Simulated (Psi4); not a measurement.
# wB97X-D/cc-pVDZ (sweep point 1) run of BeH2O2 (Be(OH)2)

Aim: the vertical ionisation energy of BeH2O2 (Be(OH)2) at wB97X-D/cc-pVDZ (sweep point 1), from 2 runs. 

The calculation is run with Psi4 1.11.

## (1) The structure to begin with

BeH2O2 has 5 atoms, charge 0, and is taken as a singlet. SMILES: `[OH][Be][OH]`. The shape comes from GFN2-xTB, which is rough for such elements, and wasn't checked as a minimum.

Bond lengths: Be1–O2 1.385 Å, Be1–O4 1.384 Å, O2–H3 0.939 Å, O4–H5 0.939 Å. Angles: O2–Be1–O4 179.6°, Be1–O2–H3 178.5°, Be1–O4–H5 178.3°.

## (2) A single-point energy at wB97X-D/cc-pVDZ (sweep point 1)

calc.in

```
memory 1.6 GB

molecule m {
  0 1
  Be     0.002550    -0.004700     0.001640
  O     -0.177660     0.408560     1.311130
  H     -0.310140     0.709990     2.190770
  O      0.185700    -0.425820    -1.304360
  H      0.299550    -0.688030    -2.199180
  units angstrom
  symmetry c1
}

set globals {
  basis                cc-pVDZ
  puream               true
  scf_type             pk
  dft_radial_points    99
  dft_spherical_points 590
}

energy("wb97x-d")
```

On the command line:

```console
$ psi4 -n 1 calc.in calc.out
```

calc.out:

```text
[...]
  Running in c1 symmetry.
[...]
  Nuclear repulsion =   49.921347714579518
[...]
  Multiplicity = 1
[...]
  Nalpha       = 11
  Nbeta        = 11
[...]
    Number of basis functions: 52
[...]
   @RKS iter   1:  -166.11504790011887   -6.85225e-01   1.88006e-02 ADIIS/DIIS
[...]
   @RKS iter   8:  -166.46379610896199   -1.41890e-09   1.85554e-07 DIIS
[...]
    Orbital Energies [Eh]
    ---------------------
    Doubly Occupied:
       1A    -19.224565     2A    -19.224473     3A     -4.110724
       4A     -1.061220     5A     -1.057338     6A     -0.613386
       7A     -0.602631     8A     -0.413193     9A     -0.413185
      10A     -0.378218    11A     -0.378185
[...]
  @RKS Final Energy:  -166.46379610896199
   => Energetics <=
    Nuclear Repulsion Energy =             49.9213477145795181
    One-Electron Energy =                -327.8741164178958343
    Two-Electron Energy =                 126.0830548788776611
    DFT Exchange-Correlation Energy =     -14.5936417977761881
    Empirical Dispersion Energy =          -0.0004404867471301
    VV10 Nonlocal Energy =                  0.0000000000000000
    Total Energy =                       -166.4637961089620148
[...]
 Multipole Moments:
 ------------------------------------------------------------------------------------
     Multipole            Electronic (a.u.)      Nuclear  (a.u.)        Total (a.u.)
 ------------------------------------------------------------------------------------
 L = 1.  Multiply by 2.5417464519 to convert [e a0] to [Debye]
 Dipole X            :          0.0005804           -0.0153682           -0.0147878
 Dipole Y            :          0.0010193            0.0313919            0.0324113
 Dipole Z            :         -0.0015727           -0.0118925           -0.0134652
 Magnitude           :                                                    0.0380852
[...]
```

Run time: 6.9 s. Hardware: 1 thread of AMD EPYC 7R43 (Zen 3), shared host; peak memory 0.63 GiB.

## (3) The doublet cation

job.inp

```
memory 1.6 GB

molecule mol {
  1 2
  Be     0.002550    -0.004700     0.001640
  O     -0.177660     0.408560     1.311130
  H     -0.310140     0.709990     2.190770
  O      0.185700    -0.425820    -1.304360
  H      0.299550    -0.688030    -2.199180
  symmetry c1
}

set {
  basis cc-pVDZ
  reference uks
  puream true
  scf_type pk
  dft_radial_points 99
  dft_spherical_points 590
  maxiter 150
}

energy("wb97x-d")
print_variables()
```

On the command line:

```console
$ psi4 -n 1 job.inp job.out
```

job.out:

```text
[...]
  Running in c1 symmetry.
[...]
  Nuclear repulsion =   49.921347714579518
[...]
  Multiplicity = 2
[...]
  Nalpha       = 11
  Nbeta        = 10
[...]
    Number of basis functions: 52
[...]
   @UKS iter   1:  -165.91746851534637   -4.87645e-01   1.13226e-02 ADIIS/DIIS
[...]
   @UKS iter   8:  -166.04934847924577   -7.61489e-08   8.44786e-07 DIIS
[...]
   @S^2 Observed:                7.661082013E-01
[...]
    Orbital Energies [Eh]
    ---------------------
    Alpha Occupied:
       1A    -19.588269     2A    -19.587874     3A     -4.433629
       4A     -1.412153     5A     -1.407772     6A     -0.945783
       7A     -0.932443     8A     -0.777219     9A     -0.753954
      10A     -0.741354    11A     -0.714762
    Alpha Virtual:
      12A     -0.136823    13A     -0.085943    14A     -0.075917
      15A     -0.046270    16A     -0.007495    17A      0.053678
      18A      0.081856    19A      0.084082    20A      0.143877
      21A      0.332209    22A      0.332314    23A      0.421184
      24A      0.481755    25A      0.507731    26A      0.520604
[...]
  @UKS Final Energy:  -166.04934847924577
   => Energetics <=
    Nuclear Repulsion Energy =             49.9213477145795181
    One-Electron Energy =                -320.5757051542177578
    Two-Electron Energy =                 118.9776816121183032
    DFT Exchange-Correlation Energy =     -14.3722321649786782
    Empirical Dispersion Energy =          -0.0004404867471301
    VV10 Nonlocal Energy =                  0.0000000000000000
    Total Energy =                       -166.0493484792457366
[...]
 Multipole Moments:
 ------------------------------------------------------------------------------------
     Multipole            Electronic (a.u.)      Nuclear  (a.u.)        Total (a.u.)
 ------------------------------------------------------------------------------------
 L = 1.  Multiply by 2.5417464519 to convert [e a0] to [Debye]
 Dipole X            :         -0.0019919           -0.0153682           -0.0173601
 Dipole Y            :          0.0067227            0.0313919            0.0381147
 Dipole Z            :         -0.0003989           -0.0118925           -0.0122914
 Magnitude           :                                                    0.0436484
[...]
```

Wall time 9 s (1 thread of AMD EPYC 7R43 (Zen 3), shared host); peak memory 0.62 GiB.

## (4) What came out

Level: wB97X-D/cc-pVDZ (sweep point 1).

| quantity | value |
| --- | --- |
| singlet BeH2O2: total energy | -166.46380 Eh |
| singlet BeH2O2: dipole moment | 0.10 D |
| singlet BeH2O2: HOMO energy | -10.29 eV |
| singlet BeH2O2: LUMO energy | 2.67 eV |
| singlet BeH2O2: HOMO–LUMO gap | 12.96 eV |
| singlet BeH2O2: dispersion energy | -1.16 kJ/mol |
| doublet cation: total energy | -166.04935 Eh |
| doublet cation: HOMO energy (highest over α and β) | -17.90 eV |
| doublet cation: LUMO energy (lowest over α and β) | -12.29 eV |
| doublet cation: dispersion energy | -1.16 kJ/mol |
| doublet cation: ⟨S²⟩ | 0.766 |
| vertical ionisation energy (to the doublet cation) | 11.278 eV |

What this shows: The vertical ionisation energy comes to 11.28 eV (260 kcal/mol). The negative HOMO energy of the first species, 10.29 eV, lies 0.99 eV below that difference.
